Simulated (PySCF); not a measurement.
**BH2Br (SMILES [H]B([H])Br) at 6 levels**

Wanted: a comparison of 6 runs (B2PLYP/STO-3G, M06-2X/STO-3G, r2SCAN/STO-3G, UMP2/STO-3G, CCSDT(Q)/STO-3G, UCCSD(T)/STO-3G) of BH2Br. 

The calculation is run with PySCF 2.14.0.

## Step 1: The molecule

BH2Br: 4 atoms, total charge 0, spin state singlet. As SMILES, `[H]B([H])Br`. The B1–H2 distance was set to 1.404 Å, away from the relaxed value.

Bond lengths: B1–Br4 1.842 Å, B1–H3 1.170 Å. Angles: H3–B1–Br4 119.1°. A long bond or contact: B1–H2 1.404 Å.

## Step 2: The energy at B2PLYP/STO-3G (run 1)

Contents of input.py:

```python
from pyscf import gto, dft, mp

mol = gto.M(
    atom='''
B     -0.269749     0.301016    -0.006746
H      2.380734     0.206112     0.028856
H     -1.368001     2.218767    -0.042065
Br    -2.068352    -2.678439     0.002154
''',
    max_memory=1860,
    verbose=3,
    unit='bohr',
    basis='sto-3g',
    charge=0,
)

myscf = dft.RKS(mol, xc='0.53*HF + 0.47*B88, 0.73*LYP')
myscf.grids.level = 5
myscf.conv_tol = 1e-10
myscf.kernel()
if not myscf.converged:
    myscf = myscf.newton().run(myscf.mo_coeff, myscf.mo_occ)

pt = mp.MP2(myscf, frozen=10).run()
e_final = myscf.e_tot + 0.27 * pt.e_corr
print('PT2 part  %.8f' % (0.27 * pt.e_corr))
print('E = %.10f Eh' % e_final)
```

Launch:

```console
$ OMP_NUM_THREADS=1 python input.py
```

What it wrote:

```text
converged SCF energy = -2571.33678059912
E(RMP2) = -2571.40634054616  E_corr = -0.0695599470437613
E(SCS-RMP2) = -2571.41255053152  E_corr = -0.0757699324043789
PT2 part  -0.01878119
E = -2571.3555617848 Eh
```

It took 2.3 s on 1 thread of Arm Neoverse V2, shared host; peak memory 0.22 GiB.

## Step 3: The energy at M06-2X/STO-3G (run 2)

Contents of job.py:

```python
from pyscf import gto, dft

mol = gto.M(
    atom=[
    ('B', (-0.142745, 0.159291, -0.003570)),
    ('H', (1.259830, 0.109070, 0.015270)),
    ('H', (-0.723915, 1.174121, -0.022260)),
    ('Br', (-1.094525, -1.417369, 0.001140)),
],
    verbose=4,
    charge=0,
    max_memory=1860,
    basis='sto-3g',
)

mf = dft.RKS(mol)
mf.xc = 'm06-2x'
mf.conv_tol = 1e-10
mf.grids.level = 5
mf.kernel()
if not mf.converged:
    mf = mf.newton().run(mf.mo_coeff, mf.mo_occ)

e_tot = mf.e_tot
print(f'total energy: {e_tot:.8f} hartree')
```

Launch:

```console
$ OMP_NUM_THREADS=1 python job.py
```

What it wrote:

```text
PySCF version 2.14.0

[... 69 lines left out ...]
converged SCF energy = -2571.75922839954
total energy: -2571.75922840 hartree
```

It took 3.3 s on 1 thread of Arm Neoverse V2, shared host; peak memory 0.22 GiB.

Runs 3 to 5 aren't shown in full; the table further down has their settings and results.

## Step 4: The energy at UCCSD(T)/STO-3G (run 6)

Contents of mol.xyz:

```xyz
4

B     -0.142745     0.159291    -0.003570
H      1.259830     0.109070     0.015270
H     -0.723915     1.174121    -0.022260
Br    -1.094525    -1.417369     0.001140
```

Contents of calc.py:

```python
from pyscf import gto, cc

mol = gto.M(
    atom='mol.xyz',
    spin=0,
    verbose=4,
    charge=0,
    max_memory=1860,
    basis='sto-3g',
)

mf = mol.UHF()
mf.conv_tol = 1e-10
mf.kernel()
if not mf.converged:
    mf = mf.newton().run(mf.mo_coeff, mf.mo_occ)
for _ in range(3):
    mo, _, stable, _ = mf.stability(return_status=True)
    if stable:
        break
    mf.kernel(mf.make_rdm1(mo, mf.mo_occ))

mycc = cc.CCSD(mf, frozen=10)
mycc.kernel()
e_t = mycc.ccsd_t()
energy = mycc.e_tot + e_t
print(f'total energy: {energy:.8f} hartree')
```

Launch:

```console
$ OMP_NUM_THREADS=1 python calc.py
```

What it wrote:

```text
PySCF version 2.14.0

[... 84 lines left out ...]
converged SCF energy = -2570.18811201019  <S^2> = 5.5919713e-12  2S+1 = 1
[... 14 lines left out ...]
Init t2, MP2 energy = -0.0508967066842272
[... 11 lines left out ...]
UCCSD converged
[... 2 lines left out ...]
total energy: -2570.25902424 hartree
```

Run time: 0.72 s. Hardware: 1 thread of Arm Neoverse V2, shared host; peak memory 0.12 GiB.

## Step 5: Overview of the runs

| run | level | frozen core orbitals | integration grid | follow instability | energy (Eh) | dipole moment (D) of the reference | HOMO energy (eV) | LUMO energy (eV) | wall time |
| --- | --- | --- | --- | --- | --- | --- | --- | --- | --- |
| 1 | B2PLYP/STO-3G | 10 | 5 | – | -2571.355562 | 0.27 | -6.78 | 3.04 | 2.3 s |
| 2 | M06-2X/STO-3G | – | 5 | – | -2571.759228 | 0.19 | -6.88 | 2.32 | 3.3 s |
| 3 | r2SCAN/STO-3G | – | 5 | – | -2571.804146 | 0.14 | -4.67 | 0.45 | 3.3 s |
| 4 | UMP2/STO-3G | 10 | – | yes | -2570.239009 | 0.67 | -8.67 | 6.12 | 0.62 s |
| 5 | CCSDT(Q)/STO-3G | 10 | – | – | -2570.259399 | 0.67 | -8.67 | 6.12 | 3.3 s |
| 6 | UCCSD(T)/STO-3G | 10 | – | yes | -2570.259024 | 0.67 | -8.67 | 6.12 | 0.72 s |

## Step 6: What came out

| quantity | value |
| --- | --- |
| run 6: total energy | -2570.25902 Eh |
| run 6: dipole moment (Hartree–Fock density) | 0.67 D |
| run 6: HOMO energy (Hartree–Fock orbitals) | -8.67 eV |
| run 6: LUMO energy (Hartree–Fock orbitals) | 6.12 eV |
| run 6: HOMO–LUMO gap (Hartree–Fock orbitals) | 14.78 eV |
| run 6: correlation energy (10 core orbitals frozen) | -70.9 mEh |
| run 6: (T) correction | -1.68 mEh |
| run 6: T1 diagnostic | 0.013 |

Among the runs that give it from their own density at one geometry, the dipole moment runs from 0.14 D (r2SCAN/STO-3G) to 0.27 D (B2PLYP/STO-3G). A double hybrid's value is that of its SCF part. Totals of different functionals can't be ranked against each other. In runs 1, 2, 3, 4, 5, 6 the basis is minimal, so dipoles, gaps and forces are rough. All runs together took 14 s, the longest 3.3 s.
